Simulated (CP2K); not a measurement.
# A workflow on CH3BO2 (SMILES B1OCO1)

We compute a geometry optimisation (singlet CH3BO2, GFN1-xTB), then energy and gradient (triplet CH3BO2, GFN1-xTB), then a structure relaxation (triplet CH3BO2, GFN1-xTB), then energy and forces (singlet CH3BO2, GFN1-xTB) of CH3BO2. 

The calculation is run with CP2K 2026.2.

7 further runs of the same task are left out: 1 that didn't finish, 6 set aside as unsound or not needed.

### Step 1. The molecule

The species is CH3BO2 (7 atoms), meant as a singlet with charge 0. As SMILES, `B1OCO1`. The shape is that of a GFN2-xTB optimisation. The run starts from this shape.

Bond lengths: B1–O2 1.380 Å, O2–C3 1.406 Å, B1–O4 1.380 Å, C3–O4 1.406 Å, B1–H5 1.159 Å, C3–H6 1.093 Å, C3–H7 1.093 Å. Some angles: B1–O2–C3 84.7°, O2–B1–O4 96.5°, O2–C3–O4 94.2°, B1–O4–C3 84.7°, O2–B1–H5 131.7°, O4–B1–H5 131.7°, O2–C3–H6 112.6°, O2–C3–H7 112.6°, O4–C3–H6 112.6°, O4–C3–H7 112.6°.

### Step 2. A geometry optimisation at GFN1-xTB (run 1)

File molecule.inp:

```
&GLOBAL
  PROJECT molecule
  RUN_TYPE GEO_OPT
  PRINT_LEVEL LOW
&END

&FORCE_EVAL
  METHOD Quickstep
  &DFT
    CHARGE 0
    MULTIPLICITY 1
    &QS
      METHOD XTB
      EPS_DEFAULT 1.0E-10
      &XTB
        GFN_TYPE 1
        CHECK_ATOMIC_CHARGES F
      &END
    &END
    ! cluster boundary conditions
    &POISSON
      PERIODIC NONE
      POISSON_SOLVER ANALYTIC
    &END
    ! self-consistent field
    &SCF
      SCF_GUESS ATOMIC
      EPS_SCF 1.0E-06
      MAX_SCF 100
      ADDED_MOS 2
      &DIAGONALIZATION
        ALGORITHM STANDARD
      &END
      &MIXING
        METHOD BROYDEN_MIXING
        ALPHA 0.4
        NBUFFER 8
      &END
      &SMEAR ON
        METHOD FERMI_DIRAC
        ELECTRONIC_TEMPERATURE [K] 300
      &END
    &END
    ! extra output
    &PRINT
      &MOMENTS
        PERIODIC F
        REFERENCE COM
        MAX_MOMENT 1
      &END
      &MULLIKEN OFF
      &END
      &HIRSHFELD OFF
      &END
    &END
  &END
  ! structure
  &SUBSYS
    &CELL
      ABC [angstrom] 19.2 18.2 18
      PERIODIC NONE
    &END
    &COORD
      UNIT bohr
      B     -1.5624067     0.7780380    -1.0472295
      O     -1.1635233     0.4836565     1.5124234
      C      1.1587423    -0.5767255     0.7764696
      O      0.7032994    -0.2541304    -1.8210346
      H     -3.2430346     1.6147521    -2.1734685
      H      1.3281751    -2.5646985     1.3116211
      H      2.7787667     0.5190889     1.4412185
    &END
    &TOPOLOGY
      &CENTER_COORDINATES
      &END
    &END
  &END
&END

&MOTION
  &GEO_OPT
    OPTIMIZER BFGS
    MAX_ITER 100
    MAX_FORCE 4.5E-04
    RMS_FORCE 3.0E-04
  &END
  &PRINT
    &TRAJECTORY
      &EACH
        GEO_OPT 1
      &END
    &END
    &FORCES ON
      &EACH
        GEO_OPT 1
      &END
    &END
    &RESTART OFF
    &END
    &RESTART_HISTORY OFF
    &END
  &END
&END
```

Run with:

```sh
$ OMP_NUM_THREADS=1 cp2k.psmp -i molecule.inp > molecule.out 2>&1
```

Standard output, shortened:

```text
CP2K| version string:                                       CP2K version 2026.2
[...]
 GLOBAL| Method name                                                        CP2K
[...]
 GLOBAL| Run type                                                        GEO_OPT
[...]
                             - Atoms:                                          7
[...]
                             - Spherical basis functions:                     22
[...]
 Number of electrons:                                                         22
[...]
     1 NoMix/Diag. 0.40E+00    0.0     0.95452939       -14.3019773133 -1.43E+01
[...]
  *** SCF run converged in    33 steps ***
[...]
 ENERGY| Total FORCE_EVAL ( QS ) energy [hartree]            -14.575358387922028
[...]
 OPT| Step number                                                              0
[...]
 OPT| Total energy [hartree]                                      -14.5753583879
[...]
 OPT| Step number                                                              3
[...]
 OPT| Total energy [hartree]                                      -14.5760621001
[...]
 OPT| Step number                                                              4
[...]
 OPT| Total energy [hartree]                                      -14.5760665360
[...]
 ***                    GEOMETRY OPTIMIZATION COMPLETED                      ***
[...]
    15 Broy./Diag. 0.40E+00    0.0     0.00000023       -14.5760744930 -1.99E-06
  *** SCF run converged in    15 steps ***
[...]
  Fermi energy:                                                -0.24171225248238
[...]
 TB_DIPOLE| Moment [Debye]          0.48195755      -0.23762481       0.32250016
 TB_DIPOLE| Derivative [a.u.]       0.00000000       0.00000000       0.00000000
 ENERGY| Total FORCE_EVAL ( QS ) energy [hartree]            -14.576074493028985
[...]
```

Wall time 0.38 s (1 thread of Arm Neoverse V2, shared host).

The path in brief:

```
step  energy from the first frame kept (eV)  largest force (eV/Å)
   1                                 0.0000                0.3941
   2                                -0.0033                0.0631
   3                                -0.0034                0.0255
   4                                -0.0035                0.0110
   5                                -0.0037                0.0110
```

After the run. Bond lengths: B1–O2 1.395 Å, O2–C3 1.420 Å, B1–O4 1.395 Å, C3–O4 1.420 Å, B1–H5 1.167 Å, C3–H6 1.097 Å, C3–H7 1.097 Å. Some angles: B1–O2–C3 84.4°, O2–B1–O4 96.7°, O2–C3–O4 94.5°, B1–O4–C3 84.4°, O2–B1–H5 131.6°, O4–B1–H5 131.6°, O2–C3–H6 112.4°, O2–C3–H7 112.5°, O4–C3–H6 112.4°, O4–C3–H7 112.5°.

### Step 3. The triplet: energy and forces at GFN1-xTB (run 2)

File gas.inp:

```
&FORCE_EVAL
  METHOD QS
  &DFT
    MULTIPLICITY 3
    UKS T
    &QS
      METHOD XTB
      EPS_DEFAULT 1.0E-10
      &XTB
        GFN_TYPE 1
        CHECK_ATOMIC_CHARGES F
      &END XTB
    &END QS
    &POISSON
      PERIODIC NONE
      POISSON_SOLVER ANALYTIC
    &END POISSON
    &SCF
      SCF_GUESS ATOMIC
      EPS_SCF 1.0E-06
      MAX_SCF 30
      &OT
        MINIMIZER CG
        PRECONDITIONER FULL_ALL
      &END OT
      &OUTER_SCF
        EPS_SCF 1.0E-06
        MAX_SCF 5
      &END OUTER_SCF
    &END SCF
    &PRINT
      &MOMENTS
        PERIODIC F
        REFERENCE COM
        MAX_MOMENT 1
      &END MOMENTS
      &MO_CUBES
        NLUMO 1
        NHOMO -1
        WRITE_CUBE F
      &END MO_CUBES
      &HIRSHFELD OFF
      &END HIRSHFELD
    &END PRINT
  &END DFT
  &SUBSYS
    &CELL
      ABC 19.2 18.2 18
      PERIODIC NONE
    &END CELL
    &COORD
      UNIT bohr
      B     16.8004722    18.4554792    16.2836075
      O     17.1995389    18.1586259    18.8720958
      C     19.5430279    17.0894963    18.1218197
      O     19.0894842    17.4115907    15.4972377
      H     15.1072246    19.2978945    15.1489026
      H     19.7084508    15.0936980    18.6562361
      H     21.1663518    18.1935613    18.7865044
    &END COORD
    &TOPOLOGY
      &CENTER_COORDINATES
      &END CENTER_COORDINATES
    &END TOPOLOGY
  &END SUBSYS
  &PRINT
    &FORCES ON
    &END FORCES
  &END PRINT
&END FORCE_EVAL

&GLOBAL
  PROJECT_NAME gas
  RUN_TYPE ENERGY_FORCE
  PRINT_LEVEL MEDIUM
&END GLOBAL
```

Run with:

```sh
$ OMP_NUM_THREADS=1 cp2k.psmp -i gas.inp > gas.out 2>&1
```

Standard output, shortened:

```text
CP2K| version string:                                       CP2K version 2026.2
[...]
 GLOBAL| Method name                                                        CP2K
[...]
 GLOBAL| Run type                                                   ENERGY_FORCE
[...]
                             - Atoms:                                          7
[...]
                             - Spherical basis functions:                     22
[...]
 Number of electrons:                                                         12
[...]
     1 OT CG       0.15E+00    0.0     0.14094202       -13.8242417278 -1.38E+01
[...]
     6 OT CG       0.33E+00    0.0     0.00000092       -14.2735770464 -6.17E-09
  *** SCF run converged in     6 steps ***
[...]
 TB_DIPOLE| Moment [Debye]          0.20238757      -0.35040296       0.19089234
 TB_DIPOLE| Derivative [a.u.]       0.00000000       0.00000000       0.00000000
[...]
 ENERGY| Total FORCE_EVAL ( QS ) energy [hartree]            -14.273577046529050
[...]
```

Wall time 0.81 s (1 thread of Arm Neoverse V2, shared host).

[end of part 1 of 3]
